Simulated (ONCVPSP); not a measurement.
# An ONCV potential for zinc, from input to tests

Aim: build the potential from the settings below, then test how well it stands in for the atom: other configurations, scattering, ghost states and the plane-wave cutoff that it needs.

Program: ONCVPSP 4.0.1. Reference atom: PBEsol, fully relativistic, spherical and spin-unpolarised. All values are calculated.

**1. The atom and the settings**

The settings as typed:

```json
{
  "element": "zinc (Zn, Z = 30)",
  "type": "optimised norm-conserving Vanderbilt (ONCV)",
  "frozen core": "[Ne]",
  "valence charge": "20",
  "reference configuration": "3s2 3p6 3d10 4s1.5 4p0.5",
  "partial waves": "3s+4s: rc 1.05 bohr, ncon 5, nbas 8, qcut 8.6 1/bohr, 2 projectors; 3p+4p: rc 1.50 bohr, ncon 4, nbas 7, qcut 11.2 1/bohr, 3 projectors, debl 2.8 Ha; 3d: rc 1.05 bohr, ncon 4, nbas 8, qcut 11.7 1/bohr, local",
  "local potential": "the d channel",
  "core correction": "polynomial model core, fcfact 0.15"
}
```

The nodes and maxima of the atom's own shells, from an earlier all-electron run, set the scale for the radii.

All-electron outer shells of the reference configuration (PBEsol, scalar-relativistic, ld1.x):

```csv
shell,level (eV),outermost node (bohr),outermost maximum (bohr)
2s,-1158.40,0.07,0.19
2p,-1004.59,–,0.15
3s,-130.11,0.28,0.59
3p,-84.44,0.25,0.59
3d,-11.33,–,0.57
4s,-6.76,0.85,2.06
4p,-1.63,0.92,2.96
```

**2. Generation**

File Zn.dat:

```
# ATOM AND REFERENCE CONFIGURATION
# atsym  z   nc   nv     iexc    psfile
  Zn 30.00    3    5  -116133      upf
#
#   n    l    f
    1    0    2.00
    2    0    2.00
    2    1    6.00
    3    0    2.00
    3    1    6.00
    3    2   10.00
    4    0    1.50
    4    1    0.50
#
# PSEUDOPOTENTIAL AND OPTIMIZATION
# lmax
    2
#
#   l,   rc,      ep,       ncon, nbas, qcut
    0    1.05    0.00    5    8    8.60
    1    1.50    0.00    4    7   11.20
    2    1.05    0.00    4    8   11.70
#
# LOCAL POTENTIAL
# lloc, lpopt,  rc(5),   dvloc0
    2    5    1.05    0.00
#
# VANDERBILT-KLEINMAN-BYLANDER PROJECTORs
# l, nproj, debl
    0    2    1.80
    1    3    2.80
    2    0    3.80
#
# MODEL CORE CHARGE
# icmod, fcfact, rcfact
    1    0.15    0.00
#
# LOG DERIVATIVE ANALYSIS
# epsh1, epsh2, depsh
   -6.00    5.00    0.04
#
# OUTPUT GRID
# rlmax, drl
    6.00    0.01
#
# TEST CONFIGURATIONS
# ncnf
    4
# nvcnf
#   n    l    f
    5
    3    0    2.00
    3    1    6.00
    3    2   10.00
    4    0    2.00
    4    1    0.00
#
    5
    3    0    2.00
    3    1    6.00
    3    2   10.00
    4    0    1.00
    4    1    0.00
#
    5
    3    0    2.00
    3    1    6.00
    3    2   10.00
    4    0    0.00
    4    1    0.00
#
    5
    3    0    2.00
    3    1    6.00
    3    2    8.00
    4    0    0.00
    4    1    0.00
#
```

Started as:

```console
oncvpspr.x < Zn.dat > Zn.out
```

Output in Zn.out (without the consistency checks and plot data):

```text
ONCVPSP  (Optimized Norm-Conservinng Vanderbilt PSeudopotential)
relativistic version 4.0.1

#   n    l    f        energy (Ha)
    1    0    2.00    -3.4970159D+02
    2    0    2.00    -4.2555023D+01
    2    1    6.00    -3.6616207D+01    -3.7492323D+01
    3    0    2.00    -4.7799200D+00
    3    1    6.00    -3.0655197D+00    -3.1781818D+00
    3    2   10.00    -4.1113497D-01    -4.2427963D-01
    4    0    1.50    -2.4854922D-01
    4    1    0.50    -5.9106629D-02    -6.1685579D-02

Reference configufation results
  iterations    38
  all-electron total energy (Ha)   -1.79457380D+03

Begin loop to  construct optimized pseudo wave functions
and semi-local pseudopoentials for all angular momenta

Calculating optimized projector #   1

 for l=   0

    Fraction of norm inside rc  0.914604
    Optimizing pswf for qcut=   8.58 a_B^-1,  ecut=  36.83 Ha
    Residual kinetic energy error=  6.23D-03 Ha

    Energy error per electron        Cutoff
         Ha          eV             Ha
         0.01000     0.27211       33.49
         0.00100     0.02721      121.61
         0.00010     0.00272      152.17
         0.00001     0.00027      170.58

Calculating optimized projector #   2

 for l=   0

    Fraction of norm inside rc  0.030670
    Optimizing pswf for qcut=   8.58 a_B^-1,  ecut=  36.83 Ha
    Residual kinetic energy error=  1.05D-03 Ha

    Energy error per electron        Cutoff
         Ha          eV             Ha
         0.01000     0.27211       11.92
         0.00100     0.02721       37.25
         0.00010     0.00272       84.19
         0.00001     0.00027      160.07

   Wellstate for l =  1  n =  5 kap= -2
     eigenvalue =   2.7409
     asymptotic potential =   3.2409
     half-point radius =  2.5444

Calculating optimized projector #   1

 for l=   1

    Fraction of norm inside rc  0.982135
    Optimizing pswf for qcut=  11.20 a_B^-1,  ecut=  62.67 Ha
    Residual kinetic energy error=  1.50D-08 Ha

    Energy error per electron        Cutoff
         Ha          eV             Ha
         0.01000     0.27211       32.34
         0.00100     0.02721       40.15
         0.00010     0.00272       46.48
         0.00001     0.00027       51.72

Calculating optimized projector #   2

 for l=   1

    Fraction of norm inside rc  0.028283
    Optimizing pswf for qcut=  11.20 a_B^-1,  ecut=  62.67 Ha
    Residual kinetic energy error=  4.27D-09 Ha

    Energy error per electron        Cutoff
         Ha          eV             Ha
         0.01000     0.27211       19.91
         0.00100     0.02721       30.24
         0.00010     0.00272       39.02
         0.00001     0.00027       46.38

Calculating optimized projector #   3

 for l=   1

    Fraction of norm inside rc  0.182727
    Optimizing pswf for qcut=  11.20 a_B^-1,  ecut=  62.67 Ha
    Residual kinetic energy error=  2.12D-07 Ha

    Energy error per electron        Cutoff
         Ha          eV             Ha
         0.01000     0.27211       30.76
         0.00100     0.02721       40.16
         0.00010     0.00272       48.18
         0.00001     0.00027       54.72

   Wellstate for l =  1  n =  5 kap=  1
     eigenvalue =   2.7383

Calculating optimized projector #   1

 for l=   1

    Fraction of norm inside rc  0.984004
    Optimizing pswf for qcut=  11.20 a_B^-1,  ecut=  62.67 Ha
    Residual kinetic energy error=  1.67D-08 Ha

    Energy error per electron        Cutoff
         Ha          eV             Ha
         0.01000     0.27211       32.69
         0.00100     0.02721       40.50
         0.00010     0.00272       46.76
         0.00001     0.00027       51.96

Calculating optimized projector #   2

 for l=   1

    Fraction of norm inside rc  0.030723
    Optimizing pswf for qcut=  11.20 a_B^-1,  ecut=  62.67 Ha
    Residual kinetic energy error=  5.64D-09 Ha

    Energy error per electron        Cutoff
         Ha          eV             Ha
         0.01000     0.27211       20.54
         0.00100     0.02721       30.89
         0.00010     0.00272       39.67
         0.00001     0.00027       46.93

Calculating optimized projector #   3

 for l=   1

    Fraction of norm inside rc  0.187490
    Optimizing pswf for qcut=  11.20 a_B^-1,  ecut=  62.67 Ha
    Residual kinetic energy error=  2.66D-07 Ha

    Energy error per electron        Cutoff
         Ha          eV             Ha
         0.01000     0.27211       31.34
         0.00100     0.02721       40.77
         0.00010     0.00272       48.74
         0.00001     0.00027       55.23

Calculating optimized projector #   1

 for l=   2

    Fraction of norm inside rc  0.703320
    Optimizing pswf for qcut=  11.68 a_B^-1,  ecut=  68.24 Ha
    Residual kinetic energy error=  1.85D-03 Ha

    Energy error per electron        Cutoff
         Ha          eV             Ha
         0.01000     0.27211       59.84
         0.00100     0.02721       89.29
         0.00010     0.00272      209.93
         0.00001     0.00027      283.56

Calculating optimized projector #   1

 for l=   2

    Fraction of norm inside rc  0.708718
    Optimizing pswf for qcut=  11.68 a_B^-1,  ecut=  68.24 Ha
    Residual kinetic energy error=  1.89D-03 Ha

    Energy error per electron        Cutoff
         Ha          eV             Ha
         0.01000     0.27211       59.95
         0.00100     0.02721       90.16
         0.00010     0.00272      210.65
         0.00001     0.00027      284.39

Construct Vanderbilt / Kleinmman-Bylander projectors

B matrix Hermiticity error, ll=  0  kap= -1
   1   2    5.7962D-04

  Orthonormal projector coefficients  1.5727E+01 -1.4085E+01

B matrix Hermiticity error, ll=  1  kap= -2
   1   2    1.9833D-04
   1   3   -8.7415D-04
   2   3    8.9531D-05

  Orthonormal projector coefficients  7.5002E+01  8.6837E+00 -1.6765E+00

B matrix Hermiticity error, ll=  1  kap=  1
   1   2    2.1208D-04
   1   3   -9.0649D-04
   2   3    9.2601D-05

  Orthonormal projector coefficients -2.5371E+02  8.6579E+00 -1.6296E+00

 Orthonormal scalar projector coefficients, l =  1
 -3.5346E+01  9.0901E+00 -1.5432E+00  2.4505E-01 -3.7060E-05  5.9407E-06

 Orthonormal spin-orbit projector coefficients, l =  1
  2.1886E+02  1.8558E-01  7.9212E-02  1.1803E-02 -9.4315E-03 -5.9752E-04

 Orthonormal scalar projector coefficients, l =  2

 Orthonormal spin-orbit projector coefficients, l =  2

Model core correction analysis
  based on d2Exc/dn_idn_j

d2excae - all-electron derivatives

   -3.246522D-02   -3.026506D-02   -2.256390D-02   -1.292087D-03
   -4.313305D-04
   -3.027028D-02   -2.935030D-02   -2.217761D-02   -1.350758D-03
   -4.370824D-04
   -2.261741D-02   -2.224622D-02   -2.010901D-02   -1.580246D-03
   -4.080924D-04
   -1.433461D-03   -1.570776D-03   -1.977955D-03   -7.351720D-04
   -1.394988D-04
   -4.741622D-04   -5.051646D-04   -5.432709D-04   -1.783819D-04
   -3.638540D-05

d2excps - pseudofunction derivatives with no core correction

   -5.024624D-02   -4.158501D-02   -3.215458D-02   -2.287822D-03
   -6.540176D-04
   -4.159441D-02   -3.961063D-02   -3.232306D-02   -1.823110D-03
   -5.854011D-04
   -3.224127D-02   -3.243413D-02   -2.815110D-02   -2.046379D-03
   -5.520648D-04
   -2.516518D-03   -2.179022D-03   -2.689984D-03   -1.010599D-03
   -1.772870D-04
   -7.232511D-04   -6.955472D-04   -7.708511D-04   -2.402206D-04
   -4.661634D-05

rms 2nd derivative error    6.745727E-03

Polynomial model core charge

d2excps - pseudofunction derivatives with core correction

   -3.944741D-02   -3.778610D-02   -3.077071D-02   -1.567581D-03
   -5.501091D-04
   -3.779447D-02   -3.752020D-02   -3.135720D-02   -1.583924D-03
   -5.297923D-04
   -3.085714D-02   -3.146825D-02   -2.762544D-02   -1.963179D-03
   -5.268769D-04
   -1.795958D-03   -1.939827D-03   -2.606782D-03   -9.623597D-04
   -1.707484D-04
   -6.193087D-04   -6.399361D-04   -7.456629D-04   -2.336819D-04
   -4.514658D-05

rms 2nd derivative error    4.861452E-03

Pseudoatom total energy -222.347574

Diagnostic tests using Vanderbilt-Kleinman-Bylander pseudopotentials
  relativistic with J = L +/- 1/2 projectors

   l  kap   rcore       rmatch      e in        delta e    norm test   slope test

   0  -1   1.0541857   1.0861931  -4.7799200  -0.0000233   1.0009153   1.0009044
   0  -1   1.0541857   1.0861931  -0.2485492   0.0000113   1.0001034   1.0000869

   1  -2   1.5003687   1.5459231  -3.0655197   0.0000115   1.0002409   1.0002295
   1   1   1.5003687   1.5459231  -3.1781818   0.0000229   1.0002614   1.0002451
   1  -2   1.5003687   1.5459231  -0.0591066   0.0000029   1.0000559   1.0000166
   1   1   1.5003687   1.5459231  -0.0616856   0.0000082   1.0001111   1.0000457
   1  -2   1.5003687   1.5459231   2.7408934   0.0001384   1.0002735   1.0002735
   1   1   1.5003687   1.5459231   2.7259452   0.0001981   1.0002940   1.0002940

   2  -3   1.0541857   1.0861931  -0.4111350  -0.0052376   1.0011007   0.9954760
   2   2   1.0541857   1.0861931  -0.4242796   0.0079070   0.9983158   1.0067785

Diagnostic tests using Vanderbilt-Kleinman-Bylander pseudopotentials
  relativistic with scalar and spin-orbit non-local projectors

   l  kap   rcore       rmatch      e in        delta e    norm test   slope test

   0  -1   1.0541857   1.0861931  -4.7799200  -0.0000233   1.0009153   1.0009044
   0  -1   1.0541857   1.0861931  -0.2485492   0.0000113   1.0001034   1.0000869

   1  -2   1.5003687   1.5459231  -3.0655197  -0.0372399   1.0160011   1.0086467
   1   1   1.5003687   1.5459231  -3.1781818   0.0754461   0.9692061   0.9832280
   1  -2   1.5003687   1.5459231  -0.0591066  -0.0008440   0.9856518   1.0007155
   1   1   1.5003687   1.5459231  -0.0616856   0.0017389   1.0290716   0.9981862
   1  -2   1.5003687   1.5459231   2.7408934  -0.0253328   1.0015720   1.0015720
   1   1   1.5003687   1.5459231   2.7259452   0.0512462   0.9975437   0.9975437

   2  -3   1.0541857   1.0861931  -0.4111350  -0.0052376   1.0011007   0.9954760
   2   2   1.0541857   1.0861931  -0.4242796   0.0079070   0.9983158   1.0067785

Ghost test for J = L + 1/2

 Testing for bound ghosts
   n   l    E NL Schr. Eq   E Basis Diag.   E Cutoff

   1   0       -4.779943       -4.779904    237.26
       0                       -2.612850    237.26  WARNING - GHOST(-)
   2   0       -0.248538        0.040085    237.26

   2   1       -3.065508       -3.064532    135.59
   3   1       -0.059104        0.079708    135.59

 Testing for highly-localized positive-energy ghosts
       l    <radius>/rc     E Basis Diag.   E Cutoff

       1        0.880702       69.653861    135.59  WARNING - GHOST(+)

       1        0.419873      124.887289    135.59  WARNING - GHOST(+)

Ghost test for J = L - 1/2

 Testing for bound ghosts
   n   l    E NL Schr. Eq   E Basis Diag.   E Cutoff

   1   0       -4.779943       -4.779904    237.26
       0                       -2.612850    237.26  WARNING - GHOST(-)
   2   0       -0.248538        0.040085    237.26

       1                     -204.054936    135.59  WARNING - GHOST(-)
   2   1       -3.178159       -3.177169    135.59
   3   1       -0.061677        0.072122    135.59

 Testing for highly-localized positive-energy ghosts
       l    <radius>/rc     E Basis Diag.   E Cutoff

Test configuration 0

   n   l kap    f        eae           eps        diff
   1   0  -1  2.0000 -349.70159172
   2   0  -1  2.0000  -42.55502275
   2   1  -2  4.0000  -36.61620722
   2   1   1  2.0000  -37.49232274
   3   0  -1  2.0000   -4.77991995   -4.77994329   -2.33E-05
   3   1  -2  4.0000   -3.06551970   -3.06550823    1.15E-05
   3   1   1  2.0000   -3.17818184   -3.17815893    2.29E-05
   3   2  -3  6.0000   -0.41113497   -0.41637258   -5.24E-03
   3   2   2  4.0000   -0.42427963   -0.41637258    7.91E-03
   4   0  -1  1.5000   -0.24854922   -0.24853792    1.13E-05
   4   1  -2  0.3333   -0.05910663   -0.05910374    2.89E-06
   4   1   1  0.1667   -0.06168558   -0.06167741    8.17E-06

    Total energies and differences
      AE_ref= -1.79457380E+03  AE_tst= -1.79457380E+03  dif=  0.00E+00
      PS_ref= -2.22347574E+02  PS_tst= -2.22347574E+02  dif= -2.84E-14
      PSP excitation error=  2.84E-14

Test configuration 1

   n   l kap    f        eae           eps        diff
   1   0  -1  2.0000 -349.65803850
   2   0  -1  2.0000  -42.51372575
   2   1  -2  4.0000  -36.57477093
   2   1   1  2.0000  -37.45086527
   3   0  -1  2.0000   -4.73646718   -4.73646185    5.32E-06
   3   1  -2  4.0000   -3.02191946   -3.02189767    2.18E-05
   3   1   1  2.0000   -3.13463836   -3.13458206    5.63E-05
   3   2  -3  6.0000   -0.36845103   -0.37361931   -5.17E-03
   3   2   2  4.0000   -0.38156443   -0.37361931    7.95E-03
   4   0  -1  2.0000   -0.22041741   -0.22041382    3.59E-06
   4   1  -2  0.0000   -0.03879338   -0.03879338    0.00E+00
   4   1   1  0.0000   -0.04106695   -0.04106695    0.00E+00

    Total energies and differences
      AE_ref= -1.79457380E+03  AE_tst= -1.79466614E+03  dif= -9.23E-02
      PS_ref= -2.22347574E+02  PS_tst= -2.22439906E+02  dif= -9.23E-02
      PSP excitation error= -1.13E-07

Test configuration 2

   n   l kap    f        eae           eps        diff
   1   0  -1  2.0000 -350.01503547
   2   0  -1  2.0000  -42.86306881
   2   1  -2  4.0000  -36.92472586
   2   1   1  2.0000  -37.80090191
   3   0  -1  2.0000   -5.09188578   -5.09175878    1.27E-04
   3   1  -2  4.0000   -3.37793807   -3.37782669    1.11E-04
   3   1   1  2.0000   -3.49046361   -3.49037777    8.58E-05
   3   2  -3  6.0000   -0.72204281   -0.72738207   -5.34E-03
   3   2   2  4.0000   -0.73525371   -0.72738207    7.87E-03
   4   0  -1  1.0000   -0.51391816   -0.51386507    5.31E-05
   4   1  -2  0.0000   -0.28177672   -0.28177672    0.00E+00
   4   1   1  0.0000   -0.28642674   -0.28642674    0.00E+00

    Total energies and differences
      AE_ref= -1.79457380E+03  AE_tst= -1.79430230E+03  dif=  2.72E-01
      PS_ref= -2.22347574E+02  PS_tst= -2.22076083E+02  dif=  2.71E-01
      PSP excitation error=  1.72E-05

Test configuration 3

psatom_r: WARNING lschvkbb convergence error n,l,kap,iter=   3   1  -2

ea(ii),et,emin,emax -6.383012E-02 -7.021313E-02 -7.021313E-02 -7.021313E-02
run_config_r: WARNING for fully non-local PS atom,
 WARNING no output for configuration 4

Test configuration 4

psatom_r: WARNING lschvkbb convergence error n,l,kap,iter=   3   1  -2

ea(ii),et,emin,emax -5.910374E-02 -6.501411E-02 -6.501411E-02 -6.501411E-02
run_config_r: WARNING for fully non-local PS atom,
 WARNING no output for configuration 5
```

Wall time 6.8 s (1 thread, shared host).

Densities times 4π (e/bohr³); a dash where the program caps the true core:

```csv
r (bohr),pseudo valence,true core,model core
0.075,18.76,–,410.1
0.225,44.67,–,254.8
0.375,81.71,44.48,43.57
0.525,85.79,2.676,2.676
0.675,56.62,0.152,0.152
0.825,27.7,0.008633,0.008633
0.975,12.95,0.0004928,0.0004928
1.125,6.481,2.904e-05,2.904e-05
1.275,3.458,1.742e-06,1.742e-06
1.425,1.987,1e-07,1e-07
1.575,1.226,0,0
1.725,0.8073,0,0
1.875,0.5602,0,0
```

**3. Transferability, from the output's test configurations**

2 tests gave no usable energy difference (3s2 3p6 3d10 4s0 4p0; 3s2 3p6 3d8 4s0 4p0).

Energies count from the reference configuration 3s2 3p6 3d10 4s1.5 4p0.5; the error is all-electron less pseudo.

```csv
valence configuration,charge,ΔE all-electron (eV),error AE − PS (meV)
3s2 3p6 3d10 4s2 4p0,0,-2.512,0.0
3s2 3p6 3d10 4s1 4p0,+1,7.388,+0.5
```

**4. Logarithmic derivatives**

Taken from the files of the generation run. The phase is arctan(r·R′/R) of the radial function R, unwrapped, with energies in Ha. A pole is an energy at which the radial function vanishes at the test radius. The pseudo phase is shifted by a multiple of π to meet the all-electron one at the reference energy. Levels narrower than the energy grid can be missing from the poles. The last column is the largest difference on the grid between −0.5 and +0.5 Ha.

| channel | radius (bohr) | reference (Ha) | poles AE | poles PS | window around the reference with phases within 0.05 rad (Ha) | largest difference near zero (rad) |
| --- | --- | --- | --- | --- | --- | --- |
| s | 1.07 | -0.25 | -3.48 | -3.53, -2.56 | -2.5 to 2.8 | 0.001 |
| p3/2 | 1.52 | -0.06 | -2.89 | -2.89 | the whole range | 0.000 |
| p1/2 | 1.52 | -0.06 | -3.01 | -3.01 | the whole range | 0.000 |
| d5/2 | 1.07 | -0.41 | 1.17 | 1.39 | -1.4 to 1.8 | 0.011 |
| d3/2 | 1.07 | -0.42 | 1.14 | 1.39 | -1.2 to 1.7 | 0.017 |

Phases (rad) along the scan:

```csv
E (Ha),d3/2 AE,d3/2 PS,p3/2 AE,p3/2 PS
-5.96,1.183,1.206,1.303,1.303
-5.40,1.151,1.178,1.277,1.277
-4.84,1.111,1.142,1.239,1.239
-4.28,1.058,1.095,1.172,1.172
-3.72,0.984,1.028,0.977,0.977
-3.16,0.875,0.929,-1.085,-1.085
-2.60,0.697,0.766,-1.720,-1.720
-2.04,0.380,0.464,-1.852,-1.852
-1.48,-0.159,-0.089,-1.952,-1.952
-0.92,-0.755,-0.735,-2.071,-2.071
-0.36,-1.142,-1.136,-2.251,-2.251
0.20,-1.361,-1.349,-2.575,-2.575
0.76,-1.500,-1.476,-3.147,-3.147
1.32,-1.600,-1.562,-3.769,-3.768
1.88,-1.682,-1.626,-4.143,-4.143
2.44,-1.758,-1.679,-4.343,-4.343
3.00,-1.835,-1.726,-4.461,-4.461
3.56,-1.923,-1.770,-4.539,-4.539
4.12,-2.032,-1.815,-4.595,-4.595
4.68,-2.181,-1.863,-4.639,-4.639
```

**5. Convergence and ghost test**

Read off the output, the cutoffs (Ha) at which the residual kinetic energy of the hardest occupied pseudo-wave falls to 1 and 0.1 mHa per electron: 122 Ha and 211 Ha.

The program's own ghost test: GHOST(-) flagged for s at -71.1 eV, p1/2 at -5552.6 eV; GHOST(+) flagged for p3/2 at 1895.4 eV, p3/2 at 3398.4 eV.

Cutoff (Ha) at which the first wave of each channel reaches a given error (Ha per electron):

```csv
error,s,p,d
1.0e-02,33.5,32.3,59.8
3.2e-03,61.6,36.5,65.2
1.0e-03,121.6,40.1,89.3
3.2e-04,139.7,43.4,184.6
1.0e-04,152.2,46.5,209.9
3.2e-05,162.4,49.3,227.2
1.0e-05,170.6,51.7,283.6
```

**6. Outcome**

```
                                                quantity                                                      value
  cutoffs for 1 and 0.1 mHa per electron, occupied waves                                          122 Ha and 211 Ha
                                            bound ghosts                        s at -71.10 eV, p1/2 at -5552.62 eV
                                          GHOST(+) flags  p3/2 at 1895 eV (1 near or above the test basis's cutoff)
                       largest miss of a reference level                                               215 meV (3d)
                            largest test error (AE − PS)      +0.5 meV, for 3s2 3p6 3d10 4s1 4p0 (2 tests unsolved)
largest phase difference near zero energy, channels read                                                  0.017 rad
 rms error of d²Exc/dn², without and with the model core                                          6.75 and 4.86 mHa
```

In words: A bound ghost (s, p1/2) makes it unfit for use: electrons can fall into a state that the atom doesn't have. Already in the reference configuration the 3d level is off by 215 meV: its channel is the local one, which carries no spin-orbit splitting. The worst unpolarised test, 3s2 3p6 3d10 4s1 4p0, is off by 0.5 meV on 7.4 eV; by total energies transferability rates as very good where solved. Atomic tests can pass in spite of a ghost, since they solve only for the levels asked. Of the tests 2 gave no usable energy difference, which is a warning in itself. The potential is very hard: the looser tolerance needs 122 Ha. At the looser tolerance the 3s wave is the slowest; 3d needs 90 Ha. Near zero energy the phases of the channels with partial waves agree within 0.017 rad. The pseudo curves have a pole with no partner nearby in the atom's: s at -2.56 Ha. The program also flags highly localised states, GHOST(+) (p3/2).
